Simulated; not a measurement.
# TaAl3: a trial structure relaxed, part 2 of 4

The task: take a trial cell of TaAl3 to zero force and stress, then test the end with a random kick.

DFT PBE, scalar-relativistic, plane waves, PAW. Earlier steps stand in the parts before.

## 4. Relaxation on the finer mesh

The end of the coarse run is made exact in the group found at a tolerance of 0.06 Å and reduced to its primitive cell.

input.yaml

```yaml
crystal:
  lattice:
    - [0.0, 5.3595327636, 5.3595327636]
    - [5.3595327636, 0.0, 5.3595327636]
    - [5.3595327636, 5.3595327636, 0.0]
  atoms:
    - { symbol: Ta, position: [0.0, 0.0, 0.0] }
    - { symbol: Ta, position: [0.25, 0.25, 0.25] }
    - { symbol: Al, position: [0.625, 0.625, 0.625] }
    - { symbol: Al, position: [0.625, 0.625, 0.125] }
    - { symbol: Al, position: [0.625, 0.125, 0.625] }
    - { symbol: Al, position: [0.125, 0.625, 0.625] }
    - { symbol: Al, position: [0.5, 0.5, 0.5] }
    - { symbol: Al, position: [0.75, 0.75, 0.75] }
basis:
  ecutwfc: 420
kpoints:
  mp_grid: { grid: [6, 6, 6] }
hamiltonian:
  xc: pbe
scf:
  occupations: { method: gaussian, width: 0.1 }
output:
  forces: true
  stress: true
  eigenvalues: true
  write_density: true
  write_potential: true
  elf: true
  volumetric_format: npy
relax:
  adjacent_minimum: "off"
  f_tol: 0.01
  max_steps: 80
  cell: { stress_tol: 0.05 }
```

Run with:

```
$ dft run input.yaml --threads 1 --pin off --max-ram 2560MiB --backend cpu --events-out ev --progress --plain --runs-dir out
```

The program printed, cut to the lines that bear on the results:

```text
Warning: RAYON_NUM_THREADS=1 ignored (pool sized by the plan → 1); use --threads N
[...]
Pseudopotentials: kind: paw
Pseudopotential: Ta, paw, valence charge 13, recommended cutoff 420 eV (normal), Ta.paw
Pseudopotential: Al, paw, valence charge 3, recommended cutoff 420 eV (normal), Al.paw
Functional definition: PBE
[...]
Crystal: 8 atoms, lattice volume = 307.901 Å³
[...]
  cell:  # Å, volume = 307.9008 Å³
    - [0.0, 5.3595327636, 5.3595327636]
    - [5.3595327636, 0.0, 5.3595327636]
    - [5.3595327636, 5.3595327636, 0.0]
  atoms:
    - { symbol: Ta, position: [0.0, 0.0, 0.0] }
    - { symbol: Ta, position: [0.25, 0.25, 0.25] }
    - { symbol: Al, position: [0.625, 0.625, 0.625] }
    - { symbol: Al, position: [0.625, 0.625, 0.125] }
    - { symbol: Al, position: [0.625, 0.125, 0.625] }
    - { symbol: Al, position: [0.125, 0.625, 0.625] }
    - { symbol: Al, position: [0.5, 0.5, 0.5] }
    - { symbol: Al, position: [0.75, 0.75, 0.75] }
```

Wall time 11 s (1 thread of Intel Xeon 6975P-C (Granite Rapids), shared host); peak memory 0.69 GiB.

The steps of the relaxation:

```
step  E - E(step 1) (eV/cell)  largest force component (eV/Å)  pressure (GPa)  volume (Å³)
   1                   0.0000                          0.0000           -0.05       307.90
   2                   0.0000                          0.0000           -0.05       307.90
```

Step 1 is the start. Step 2 repeats the geometry before it on a plane-wave basis chosen anew for that cell, so its energy need not be comparable with the rows above.

Lengths and angles in the start's conventional setting:

|  | before | after | change |
| --- | --- | --- | --- |
| a (Å) | 10.719 | 10.719 | 0.0 % |
| b (Å) | 10.719 | 10.719 | 0.0 % |
| c (Å) | 10.719 | 10.719 | 0.0 % |
| volume (Å³/atom) | 38.49 | 38.49 | 0.0 % |
| shortest distance (Å) | 2.321 | 2.321 | 0.0 % |
| space group (0.01 Å) | Fd-3m | Fd-3m | same |

The run keeps the 48 symmetry operations of the start, so it could not have lowered the symmetry.

The maps below are laid out on this run's own conventional cell (a, b, c = 10.719, 10.719, 10.719 Å).

Density in a lattice plane of the grid's cell (edges 10.72 and 10.72 Å, at 0.000 of the third edge), which holds Ta and Al.

Ten even steps from ' ' (0.02 e/Å³) to '@' (4.19 e/Å³):
```
%%++..                                      ..++
..                                              
                                                
                                                
                                                
                                                
                                                
                        ..                      
                    ..++%%++..                  
                    ::@@##@@::                  
                    ..++%%++..                  
                        ..                      
                                                
                                                
                                                
                                                
                                                
..                                              
%%++..                                      ..++
##@@::                                      ::@@
```
Columns run along the first of these edges and rows up along the second, over one cell in 24 and 20 even steps from the bottom left corner. Atoms in the plane (fractional): Ta at (0.00, 0.00), Ta at (0.50, 0.50), Al at (0.00, 0.50), Al at (0.50, 0.00).

ELF in the same plane.

Values, 12 rows by 12 columns:
```
0.47 0.22 0.26 0.14 0.57 0.81 0.54 0.82 0.57 0.14 0.26 0.22
0.28 0.26 0.13 0.14 0.35 0.57 0.49 0.57 0.35 0.14 0.13 0.26
0.13 0.14 0.14 0.13 0.14 0.14 0.13 0.14 0.14 0.13 0.14 0.14
0.49 0.57 0.35 0.14 0.13 0.26 0.28 0.26 0.13 0.14 0.35 0.57
0.54 0.82 0.57 0.14 0.26 0.22 0.47 0.22 0.26 0.14 0.57 0.82
0.22 0.54 0.49 0.13 0.28 0.47 0.00 0.47 0.28 0.13 0.49 0.54
0.54 0.82 0.57 0.14 0.26 0.22 0.47 0.22 0.26 0.14 0.57 0.81
0.49 0.57 0.35 0.14 0.13 0.26 0.28 0.26 0.13 0.14 0.35 0.57
0.13 0.14 0.14 0.13 0.14 0.14 0.13 0.14 0.14 0.13 0.14 0.14
0.28 0.26 0.13 0.14 0.35 0.57 0.49 0.57 0.35 0.14 0.13 0.26
0.47 0.22 0.26 0.14 0.57 0.82 0.54 0.82 0.57 0.14 0.26 0.22
0.00 0.47 0.28 0.13 0.49 0.54 0.22 0.54 0.49 0.13 0.28 0.47
```
Columns run along the first of these edges and rows up along the second, over one cell in 12 and 12 even steps from the bottom left corner. Atoms in the plane (fractional): Ta at (0.00, 0.00), Ta at (0.50, 0.50), Al at (0.00, 0.50), Al at (0.50, 0.00).

Both are smooth fields of the valence electrons: close to the nuclei they are not physical.

The highest ELF values outside the cores: 0.96 on the Al–Al line, 0.9 Å from Al; 0.52 between the atoms, 1.9 Å from Ta.

## 5. Changed: starting moments, ecutrho_ratio 9, spin_polarized true

input.yaml

```yaml
crystal:
  lattice:
    - [0.0, 5.3595327636, 5.3595327636]
    - [5.3595327636, 0.0, 5.3595327636]
    - [5.3595327636, 5.3595327636, 0.0]
  atoms:
    - { symbol: Ta, position: [0.0, 0.0, 0.0], spin: 0.2 }
    - { symbol: Ta, position: [0.25, 0.25, 0.25], spin: 0.2 }
    - { symbol: Al, position: [0.625, 0.625, 0.625], spin: 0.2 }
    - { symbol: Al, position: [0.625, 0.625, 0.125], spin: 0.2 }
    - { symbol: Al, position: [0.625, 0.125, 0.625], spin: 0.2 }
    - { symbol: Al, position: [0.125, 0.625, 0.625], spin: 0.2 }
    - { symbol: Al, position: [0.5, 0.5, 0.5], spin: 0.2 }
    - { symbol: Al, position: [0.75, 0.75, 0.75], spin: 0.2 }
basis:
  ecutwfc: 420
  ecutrho_ratio: 9
kpoints:
  mp_grid: { grid: [6, 6, 6] }
hamiltonian:
  xc: pbe
scf:
  occupations: { method: gaussian, width: 0.1 }
output:
  forces: true
  eigenvalues: true
  stress: true
magnetization:
  spin_polarized: true
```

Run with:

```
$ dft run input.yaml --threads 1 --pin off --max-ram 2560MiB --backend cpu --events-out ev --progress --plain --runs-dir out
```

The program printed:

```text
Warning: RAYON_NUM_THREADS=1 ignored (pool sized by the plan → 1); use --threads N
Engine: dft, x86_64-unknown-linux-gnu
Pseudopotentials: kind: paw
Pseudopotential: Ta, paw, valence charge 13, recommended cutoff 420 eV (normal), Ta.paw
Pseudopotential: Al, paw, valence charge 3, recommended cutoff 420 eV (normal), Al.paw
Functional definition: PBE
  parameter kappa = 0.804
  parameter beta = 0.06672455060314922
  exchange = pbe_x(kappa = kappa, mu = beta*pi^2/3)
  correlation = pbe_c(beta = beta)
Crystal: 8 atoms, lattice volume = 307.901 Å³
Basis set: ecut = 420 eV, 5985 PW (Γ), exchange–correlation on 160×160×160 points (8 copies of the dense FFT grid, shifted against one another)
Bands: 31, of which v1, the nominal top of the filled ones, is band 22 counted from 1 (21 counted from 0)
Symmetry: 48 space group operations
Space group: Fd-3m (ITA 227), of the structure as read, at distance tolerance 6.8e-5 Å
Magnetic group: BNS 227.128 (UNI 1630), of the structure as read, at distance tolerance 6.8e-5 Å
k-points: 16 of 216
Non-local potential: Ta, projectors of the file, l = 0: 3, l = 1: 2, l = 2: 2, l = 3: 1
Non-local potential: Al, projectors of the file, l = 0: 2, l = 1: 2, l = 2: 1
PAW form: soft (Blöchl's): semilocal exchange-correlation on the pseudo side does not see the compensation charge
PAW one-centre angular grid: Ta, 590 points (default); XC on 64 Gauss nodes
PAW one-centre angular grid: Al, 110 points (default); XC on 64 Gauss nodes
Starting moments: Σ|m| = 1.6 μB on 8 of 8 sites
Initial wavefunctions: pseudopotential atomic-orbital guess
Functional: x = pbe(κ = 0.804, μ = 0.2195149727645171), c = pbe(β = 0.06672455060314922)
SCF iter   1: F=—  HF=-23060.212122 eV  |F-HF|=—  |Δ(HF+E_count)|=         —  Δρ=2.35e-2 (↑1.38e-2 ↓2.35e-2)  dr2=1.69e1  dr2_m=1.22e-1  M=2.443 μB ∫|m|=2.443 μB  β_m=0.30  ethr=3.10e-3  ⟨swp⟩=7.6  Hψ=4967  notcnv=0
Mixer restart at iter 1: flushing history
preconditioner: auto → Kerker (q_TF=auto, 1.973 Å⁻¹)  [metal: Δε(μ)=0.002 eV  Ē_g=3.525 eV  σ=0.100 eV  W_gap=0.01  n_scr=50 (ndim 8)  ℏωp=11.2 eV  f_vac=0.000  D(μ)=18.42/eV (n_scr^D=168)]
spin=Collinear: Kerker preconditioning applied to the charge; magnetization (m = ρ↑ − ρ↓) channel mixes plain (no charge-response kernel on spin).
SCF iter   2: F=—  HF=-23064.895924 eV  |F-HF|=—  |Δ(HF+E_count)|=    4.68e0  Δρ=2.42e-2 (↑1.49e-2 ↓2.42e-2)  dr2=6.00e0  dr2_m=7.54e-1  M=5.145 μB ∫|m|=5.145 μB  β_m=0.53  ethr=3.10e-3  ⟨swp⟩=3.8  Hψ=2193  notcnv=0  defer=29
SCF iter   3: F=—  HF=-23068.111573 eV  |F-HF|=—  |Δ(HF+E_count)|=    3.22e0  Δρ=1.29e-2 (↑1.29e-2 ↓8.29e-3)  dr2=7.56e-1  dr2_m=2.49e-1  M=6.993 μB ∫|m|=6.993 μB  β_m=0.71  ethr=3.10e-3  ⟨swp⟩=3.1  Hψ=2155  notcnv=0  defer=20
SCF iter   4: F=—  HF=-23068.408188 eV  |F-HF|=—  |Δ(HF+E_count)|=   2.97e-1  Δρ=4.78e-3 (↑4.78e-3 ↓3.16e-3)  dr2=7.52e-2  dr2_m=3.51e-2  M=7.129 μB ∫|m|=7.129 μB  β_m=0.78  ethr=1.72e-3  ⟨swp⟩=3.3  Hψ=2032  notcnv=0  defer=80
SCF iter   5: F=—  HF=-23068.427119 eV  |F-HF|=—  |Δ(HF+E_count)|=   1.89e-2  Δρ=1.63e-3 (↑1.63e-3 ↓6.73e-4)  dr2=6.65e-3  dr2_m=1.70e-3  M=7.175 μB ∫|m|=7.181 μB  β_m=0.89  ethr=1.71e-4  ⟨swp⟩=2.4  Hψ=1667  notcnv=0  defer=80
SCF iter   6: F=—  HF=-23068.438163 eV  |F-HF|=—  |Δ(HF+E_count)|=   1.10e-2  Δρ=5.84e-4 (↑5.84e-4 ↓1.67e-4)  dr2=1.03e-3  dr2_m=2.18e-4  M=7.172 μB ∫|m|=7.186 μB  β_m=0.95  ethr=1.51e-5  ⟨swp⟩=2.7  Hψ=1741  notcnv=0  defer=80
SCF iter   7: F=—  HF=-23068.438778 eV  |F-HF|=—  |Δ(HF+E_count)|=   6.15e-4  Δρ=1.45e-4 (↑1.45e-4 ↓8.06e-5)  dr2=4.48e-4  dr2_m=8.43e-6  M=7.179 μB ∫|m|=7.196 μB  β_m=0.97  ethr=2.35e-6  ⟨swp⟩=2.4  Hψ=1797  notcnv=0  defer=80
SCF iter   8: F=—  HF=-23068.438888 eV  |F-HF|=—  |Δ(HF+E_count)|=   1.09e-4  Δρ=3.09e-5 (↑2.92e-5 ↓3.09e-5)  dr2=8.30e-6  dr2_m=1.38e-6  M=7.170 μB ∫|m|=7.186 μB  β_m=0.99  ethr=1.02e-6  ⟨swp⟩=2.0  Hψ=1230  notcnv=0  defer=80
SCF iter   9: F=—  HF=-23068.438891 eV  |F-HF|=—  |Δ(HF+E_count)|=   3.28e-6  Δρ=1.29e-5 (↑8.63e-6 ↓1.29e-5)  dr2=3.17e-6  dr2_m=6.93e-8  M=7.170 μB ∫|m|=7.187 μB  β_m=0.99  ethr=1.89e-8  ⟨swp⟩=2.1  Hψ=1316  notcnv=0  defer=80
SCF iter  10: F=—  HF=-23068.438892 eV  |F-HF|=—  |Δ(HF+E_count)|=   8.62e-7  Δρ=3.57e-6 (↑3.57e-6 ↓1.63e-6)  dr2=2.17e-7  dr2_m=6.46e-9  M=7.171 μB ∫|m|=7.188 μB  β_m=1.00  ethr=7.21e-9  ⟨swp⟩=2.1  Hψ=1285  notcnv=0  defer=80
SCF iter  11: F=—  HF=-23068.438892 eV  |F-HF|=—  |Δ(HF+E_count)|=   6.30e-8  Δρ=1.60e-6 (↑1.60e-6 ↓5.37e-7)  dr2=2.83e-8  dr2_m=1.88e-9  M=7.171 μB ∫|m|=7.188 μB  β_m=1.00  ethr=4.94e-10  ⟨swp⟩=2.2  Hψ=1293  notcnv=0  defer=80
SCF iter  12: F=-23068.438892 eV  HF=-23068.438892 eV  |F-HF|=3.46e-10  |Δ(HF+E_count)|=   1.00e-8  Δρ=2.77e-7 (↑2.77e-7 ↓1.58e-7)  dr2=3.65e-10  dr2_m=7.30e-11  M=7.171 μB ∫|m|=7.188 μB  ethr=6.43e-11  ⟨swp⟩=8.6  Hψ=4671  notcnv=0
SCF 1 converged in 12 iterations: F = -23068.438892 eV  dr2 = 3.65e-10
SCF converged after 12 iterations
Magnetization: 7.1708 μB (25.5854 up, 18.4146 down)
Absolute magnetization: 7.1876 μB (∫|ρ↑−ρ↓|, with the PAW one-centre terms)
Spin contamination: 0.1978 ħ² per cell (⟨S²⟩ above its minimum at these occupations)
Per-site moments (μB) at R_I (Å): [(3.110357770992331, 1.8331045454367676), (3.110357770992331, 1.8331045454367676), (0.008872708269446746, 0.9573076271741021), (0.008872708269446411, 0.9573076271741023), (0.008872708269446552, 0.9573076271741023), (0.008872708269446666, 0.9573076271741023), (0.012950393329893546, 0.9573076271741026), (0.012950393329893391, 0.9573076271741021)]
Free energy (F): -23068.438892 eV
Harris-Foulkes:  -23068.438892 eV  (|F-HF|=3.46e-10)
Internal energy: -23068.373112 eV  (E = F + TS)
E sigma→0 (E₀):  -23068.406002 eV
Entropy (-TS):   -0.065780 eV (-8.223 meV/atom)
Fermi energy:    2.853617 eV
--- Per-component energies (eV) ---
  E_band       = -641.994927
  E_kinetic    = 840.056314
  E_local      = -2837.856726  (includes V_loc(G=0)·N_el)
  E_nonlocal   = 100.018692
  E_hartree    = 1026.014820
  E_xc         = -652.419735
  E_vxc        = -550.794787  (∫ρ·V_xc dr)
  E_paw        = -19597.132020  (= ΣΔE_a)
  E_vpaw       = -245.447358  (= ΣTr[D̂ρ^β])
  E_aug_tail   = -0.000006  (compensation charges beyond the density's cutoff)
  E_ewald      = -1947.054451
  E_smearing   = -0.065780  (= −TS)
  E_closure    = 0.000000  (closes the sum)
  Σ components = -23068.438892   (vs F -23068.438892, Δ=0.00e0)
--- Forces (eV/Å), atoms counted from 1 ---
  atom   1  Ta     0.00000000    -0.00000000     0.00000000
  atom   2  Ta    -0.00000000     0.00000000     0.00000000
  atom   3  Al     0.00000000    -0.00000000    -0.00000000
  atom   4  Al     0.00000000    -0.00000000     0.00000000
  atom   5  Al     0.00000000     0.00000000    -0.00000000
  atom   6  Al     0.00000000    -0.00000000     0.00000000
  atom   7  Al    -0.00000000    -0.00000000     0.00000000
  atom   8  Al     0.00000000    -0.00000000     0.00000000
  max |Σ_I F_I| component: 1.21e-17 eV/Å
--- Stress (GPa, compression-positive) ---
        1.200660      -0.000000       0.000000
       -0.000000       1.200660      -0.000000
       -0.000000       0.000000       1.200660
  P = ⅓ Tr σ = 1.2007 GPa (12.007 kbar)
--- Band table (eV; the first three rows and the last of 32) ---
  k-point 0 ↑: bands = ["-66.2015", "-66.2014", "-32.8324", "-32.8324", "-32.8324", "-32.8311", "-32.8311", "-32.8311", "-5.0867", "-2.9986", "-1.6389", "-1.6389", "-1.6389", "0.1748", "0.6172", "0.6172", "0.6172", "1.7506", "1.7506", "2.1496", "2.5445", "2.5445", "2.5445", "2.8450", "2.8450", "3.0766", "3.0766", "3.0766", "4.0141", "4.0141", "4.2681"]
  k-point 1 ↑: bands = ["-66.2015", "-66.2014", "-32.8324", "-32.8324", "-32.8323", "-32.8311", "-32.8310", "-32.8310", "-5.0225", "-3.2499", "-1.6649", "-1.6649", "-1.4042", "-0.0442", "0.7036", "0.7036", "1.0951", "1.8117", "1.8278", "1.8278", "2.5217", "2.5217", "2.7307", "2.8248", "2.8248", "2.8923", "3.0250", "3.0250", "3.6458", "3.6458", "4.1129"]
  k-point 2 ↑: bands = ["-66.2015", "-66.2014", "-32.8324", "-32.8324", "-32.8322", "-32.8312", "-32.8310", "-32.8310", "-4.8562", "-3.6723", "-1.7135", "-1.7135", "-1.1784", "0.1786", "0.8788", "0.8788", "1.2615", "1.5598", "2.0507", "2.0507", "2.4661", "2.4661", "2.6293", "2.7771", "2.7771", "2.8664", "2.8664", "3.0101", "3.4249", "3.4249", "3.6558"]
  k-point 15 ↓: bands = ["-65.1784", "-65.1784", "-31.4127", "-31.4127", "-31.4120", "-31.4120", "-31.4112", "-31.4112", "-4.3305", "-4.3305", "-1.8247", "-1.8247", "0.0171", "0.0171", "1.2995", "1.2995", "2.0099", "2.0099", "3.1985", "3.1985", "3.7337", "3.7337", "4.1151", "4.1151", "4.1790", "4.1790", "4.5454", "4.5454", "4.7651", "4.7651", "4.9665"]
```

It took 19 s on 1 thread of Intel Xeon 6975P-C (Granite Rapids), shared host; peak memory 1.3 GiB.

| run | ending | energy change | pressure (GPa) | gap (eV) | abs. moment (μB) | force (eV/Å) | cycles | time |
| --- | --- | --- | --- | --- | --- | --- | --- | --- |
| step 4 | converged | 0 | 0.0 | 0.00 | 0.00 | 0.00 | - | 11 s |
| variant | converged | -182.2 meV/atom | 1.2 | 0.00 | 7.19 | 0.00 | 12 | 19 s |

Changing the spin polarisation and numerical grids moves the energy by -182.2 meV/atom, and the pressure goes from 0.0 to 1.2 GPa and the absolute moment goes from 0.00 to 7.19 μB.

## 6. Reference for the kick test

Changes to input.yaml since step 4:

```diff
@@ -17,3 +17,3 @@
 kpoints:
-  mp_grid: { grid: [6, 6, 6] }
+  mp_grid: { grid: [4, 4, 4] }
 hamiltonian:
@@ -21,3 +21,4 @@
 scf:
-  occupations: { method: gaussian, width: 0.1 }
+  occupations: { method: gaussian, width: 0.2 }
+  lower_state_search: "off"
 output:
@@ -26,10 +27 @@
   eigenvalues: true
-  write_density: true
-  write_potential: true
-  elf: true
-  volumetric_format: npy
-relax:
-  adjacent_minimum: "off"
-  f_tol: 0.01
-  max_steps: 80
-  cell: { stress_tol: 0.05 }
```

Run with:

```
$ dft run input.yaml --threads 1 --pin off --max-ram 2560MiB --backend cpu --events-out ev --progress --plain --runs-dir out
```

The program printed, cut to the lines that bear on the results:

```text
[...]
SCF converged after 7 iterations
Free energy (F): -23067.153990 eV
[...]
E sigma→0 (E₀):  -23066.921870 eV
Entropy (-TS):   -0.464240 eV (-58.030 meV/atom)
Fermi energy:    2.880959 eV
[...]
--- Forces (eV/Å), atoms counted from 1 ---
  atom   1  Ta    -0.00000000     0.00000000     0.00000000
  atom   2  Ta    -0.00000000     0.00000000     0.00000000
  atom   3  Al     0.00000000    -0.00000000    -0.00000000
[...]
  atom   5  Al     0.00000000     0.00000000    -0.00000000
  atom   6  Al     0.00000000    -0.00000000     0.00000000
  atom   7  Al     0.00000000     0.00000000    -0.00000000
  atom   8  Al    -0.00000000     0.00000000    -0.00000000
[...]
--- Stress (GPa, compression-positive) ---
        0.087825      -0.000000       0.000000
       -0.000000       0.087825       0.000000
       -0.000000      -0.000000       0.087825
  P = ⅓ Tr σ = 0.0878 GPa (0.878 kbar)
--- Band table (eV; the first three rows and the last of 8) ---
[...]
```

It took 3.2 s on 1 thread of Intel Xeon 6975P-C (Granite Rapids), shared host; peak memory 0.65 GiB.

The cell holds 8 atoms.

(Part 2 of 4 ends here.)
